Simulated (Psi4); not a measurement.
# SiH3Br (SiBrH3): BLYP/cc-pVTZ

What is the energy change on altering one bond length of SiH3Br (SiBrH3) at BLYP/cc-pVTZ? 

The results are computed with Psi4 1.11.

2 further runs of the same task are left out: 2 that didn't finish.

**1. The structure to begin with**

SiH3Br has 5 atoms, charge 0, and is taken as a singlet. As SMILES, `[H][Si]([H])([H])Br`. The coordinates come from a GFN2-xTB relaxation.

Bond lengths: Si1–Br2 2.210 Å, Si1–H3 1.454 Å, Si1–H4 1.454 Å, Si1–H5 1.453 Å. Angles: Br2–Si1–H3 105.6°, Br2–Si1–H4 105.6°, Br2–Si1–H5 105.7°, H3–Si1–H4 113.0°, H3–Si1–H5 113.0°, H4–Si1–H5 113.0°.

**2. A single-point energy at BLYP/cc-pVTZ**

Input file input.json:

```json
{
  "schema_name": "qcschema_input",
  "schema_version": 1,
  "molecule": {
    "schema_name": "qcschema_molecule",
    "schema_version": 2,
    "symbols": ["Si", "Br", "H", "H", "H"],
    "geometry": [-0.00315584, 0.00355269, -0.39196699, 0.0248688, -0.03732209, 3.78478128, 2.63817105, 0.02059801, -1.14600551, -1.33773712, 2.29749123, -1.09999068, -1.32214688, -2.28433873, -1.14683699],
    "molecular_charge": 0,
    "molecular_multiplicity": 1,
    "fix_symmetry": "c1"
  },
  "driver": "energy",
  "model": {
    "method": "blyp",
    "basis": "cc-pVTZ"
  },
  "keywords": {
    "puream": true,
    "e_convergence": 1e-09,
    "d_convergence": 1e-08,
    "scf_type": "pk",
    "dft_radial_points": 99,
    "dft_spherical_points": 590,
    "scf_properties": ["MAYER_INDICES", "DIPOLE", "QUADRUPOLE"]
  }
}
```

The run is started by

```console
$ psi4 --qcschema input.json -n 1 --memory 1600MB
```

stdout, cut to the lines that bear on the results:

```text
[...]
                   'protocols': {'error_correction': {'default_policy': True, 'policies': None},
                                 'native_files': 'none',
[...]
  Running in c1 symmetry.
[...]
  Nuclear repulsion =  152.061548387040659
[...]
  Multiplicity = 1
[...]
  Nalpha       = 26
  Nbeta        = 26
[...]
    Number of basis functions: 119
[...]
   @RKS iter   1: -2865.21555658632315   -1.22368e+00   1.06556e-02 DIIS/ADIIS
[...]
   @RKS iter  10: -2865.55419049218563   -1.95541e-11   8.11855e-09 DIIS
[...]
    Orbital Energies [Eh]
    ---------------------
    Doubly Occupied:
       1A   -481.138384     2A    -65.522162     3A    -61.833929
       4A    -55.758650     5A    -55.756213     6A    -55.756212
       7A     -8.394887     8A     -6.273085     9A     -6.265473
      10A     -6.265471    11A     -5.088489    12A     -3.509565
      13A     -3.505184    14A     -3.505184    15A     -2.481256
      16A     -2.479087    17A     -2.479085    18A     -2.473396
      19A     -2.473395    20A     -0.707228    21A     -0.497259
      22A     -0.341212    23A     -0.341178    24A     -0.326237
      25A     -0.254675    26A     -0.254642
[...]
  @RKS Final Energy: -2865.55419049218563
   => Energetics <=
    Nuclear Repulsion Energy =            152.0615483870406592
    One-Electron Energy =               -4288.0318254473268098
    Two-Electron Energy =                1383.7714277706525081
    DFT Exchange-Correlation Energy =    -113.3553412025523244
    Empirical Dispersion Energy =           0.0000000000000000
    VV10 Nonlocal Energy =                  0.0000000000000000
    Total Energy =                      -2865.5541904921856258
[...]
 Multipole Moments:
 ------------------------------------------------------------------------------------
     Multipole            Electronic (a.u.)      Nuclear  (a.u.)        Total (a.u.)
 ------------------------------------------------------------------------------------
 L = 1.  Multiply by 2.5417464519 to convert [e a0] to [Debye]
 Dipole X            :          0.0674125           -0.0718287           -0.0044161
 Dipole Y            :         -0.1018580            0.1075018            0.0056438
 Dipole Z            :         10.3109627          -10.9102759           -0.5993131
 Magnitude           :                                                    0.5993560
 L = 2.  Multiply by 1.3450342976 to convert [e a0^2] to [Debye ang]
 Quadrupole XX       :        -35.7193112           10.5069972          -25.2123141
 Quadrupole XY       :          0.0127590           -0.0127396            0.0000194
[...]
```

The result, in JSON:

```text
{
 "driver": "energy",
 "model": {
  "method": "blyp",
  "basis": "cc-pVTZ"
 },
 "success": true,
 "return_result": -2865.5541904921856,
 "properties": {
  "calcinfo_nbasis": 119,
  "calcinfo_nmo": 119,
  "calcinfo_nalpha": 26,
  "calcinfo_nbeta": 26,
  "calcinfo_natom": 5,
  "nuclear_repulsion_energy": 152.06154838704066,
  "return_energy": -2865.5541904921856,
  "scf_one_electron_energy": -4288.031825447327,
  "scf_two_electron_energy": 1383.7714277706525,
  "scf_xc_energy": -113.35534120255232,
  "scf_dipole_moment": [-0.004416148569913347, 0.005643845454883167, -0.5993131364829694],
  "scf_total_energy": -2865.5541904921856,
  "scf_iterations": 10
 }
}
```

Run time: 73 s. Hardware: 1 thread of Intel Xeon Platinum 8259CL at 2.50GHz (Skylake/Cascade Lake), shared host; peak memory 1.5 GiB.

**3. The distorted shape: energy and gradient at BLYP/cc-pVTZ**

Input file brh3si_ase.py:

```python
import numpy as np
from ase.calculators.psi4 import Psi4
from ase import Atoms

a = Atoms(['Si', 'Br', 'H', 'H', 'H'], positions=[
    [0.835903, 1.454714, 0.271930],
    [0.850733, 1.433084, 2.482170],
    [2.233633, 1.463734, -0.127090],
    [0.129673, 2.668614, -0.102740],
    [-0.699650, -1.208820, -0.606880],
])
calc = Psi4(atoms=a, method='blyp', basis='cc-pVTZ', memory='1600MB', num_threads=1, charge=0, multiplicity=1, label='brh3si', reference='rks')
calc.psi4.set_options({'puream': True, 'e_convergence': 1e-09, 'd_convergence': 1e-08, 'scf_type': 'pk', 'dft_radial_points': 99, 'dft_spherical_points': 590})
a.calc = calc

forces = a.get_forces()
print(f'energy: {a.get_potential_energy():.6f} eV')
print('forces / eV A^-1')
print(np.round(forces, 5))
```

The run is started by

```console
$ python brh3si_ase.py
```

brh3si.dat, cut to the lines that bear on the results:

```text
[...]
  Running in c1 symmetry.
[...]
  Nuclear repulsion =  147.099429402701475
[...]
  Multiplicity = 1
[...]
  Nalpha       = 26
  Nbeta        = 26
[...]
    Number of basis functions: 119
[...]
   @RKS iter   1: -2864.98378386255308   -1.15234e+00   1.09200e-02 DIIS/ADIIS
[...]
   @RKS iter  16: -2865.41235445773100   -1.15961e-10   5.99730e-09 DIIS
[...]
  @RKS Final Energy: -2865.41235445773100
   => Energetics <=
    Nuclear Repulsion Energy =            147.0994294027014746
    One-Electron Energy =               -4276.7746632156895430
    Two-Electron Energy =                1377.4458090390246525
    DFT Exchange-Correlation Energy =    -113.1829296837671421
    Empirical Dispersion Energy =           0.0000000000000000
    VV10 Nonlocal Energy =                  0.0000000000000000
    Total Energy =                      -2865.4123544577309985
[...]
 Multipole Moments:
 ------------------------------------------------------------------------------------
     Multipole            Electronic (a.u.)      Nuclear  (a.u.)        Total (a.u.)
 ------------------------------------------------------------------------------------
 L = 1.  Multiply by 2.5417464519 to convert [e a0] to [Debye]
 Dipole X            :          1.3343119           -0.8999749            0.4343370
 Dipole Y            :          2.0890577           -1.3289808            0.7600769
 Dipole Z            :         11.3397781          -11.3842309           -0.0444528
 Magnitude           :                                                    0.8765509
[...]
  -Total Gradient:
     Atom            X                  Y                   Z
    ------   -----------------  -----------------  -----------------
       1        0.014159823900     0.024866971962    -0.000383969291
       2        0.001077542173     0.002053420044    -0.010607342057
       3       -0.011157808327     0.003258627134     0.008509679302
       4        0.008632110641    -0.008095698614     0.008245434209
       5       -0.012713716223    -0.022086717835    -0.005772187403
[...]
```

On the terminal:

```text
Memory set to   1.490 GiB by Python driver.
  Threads set to 1 by Python driver.

  Memory set to   1.490 GiB by Python driver.
  Threads set to 1 by Python driver.
energy: -77971.841696 eV
forces / eV A^-1
[[-0.72813 -1.27871  0.01974]
 [-0.05541 -0.10559  0.54545]
 [ 0.57376 -0.16757 -0.43759]
 [-0.44388  0.4163  -0.424  ]
 [ 0.65377  1.13574  0.29682]]
```

Run time: 4 min. Hardware: 1 thread of Intel Xeon Platinum 8259CL at 2.50GHz (Skylake/Cascade Lake), shared host; peak memory 1.6 GiB.

**4. Outcome**

At BLYP/cc-pVTZ:

```
                                                          quantity           value
                                         first shape: total energy  -2865.55419 Eh
                                        first shape: dipole moment          1.52 D
                                          first shape: HOMO energy        -6.93 eV
                                          first shape: LUMO energy        -1.05 eV
                                        first shape: HOMO–LUMO gap         5.88 eV
                                     distorted shape: total energy  -2865.41235 Eh
                                    distorted shape: dipole moment          2.23 D
                                      distorted shape: HOMO energy        -5.81 eV
                                      distorted shape: LUMO energy        -4.49 eV
                                    distorted shape: HOMO–LUMO gap         1.33 eV
                         distorted shape: largest force on an atom      1.472 eV/Å
energy change with the Si1–H5 bond stretched from 1.453 to 3.198 Å        3.860 eV
```

What this shows: One bond (distorted shape) is far stretched, which a spin-restricted single reference describes badly; a broken-symmetry solution may lie lower. With the Si1–H5 bond stretched from 1.453 to 3.198 Å the energy rises by 3.86 eV (372 kJ/mol). The first shape isn't relaxed at this level, so the change isn't measured from a minimum. A restricted reference can't describe the breaking bond well at this length.
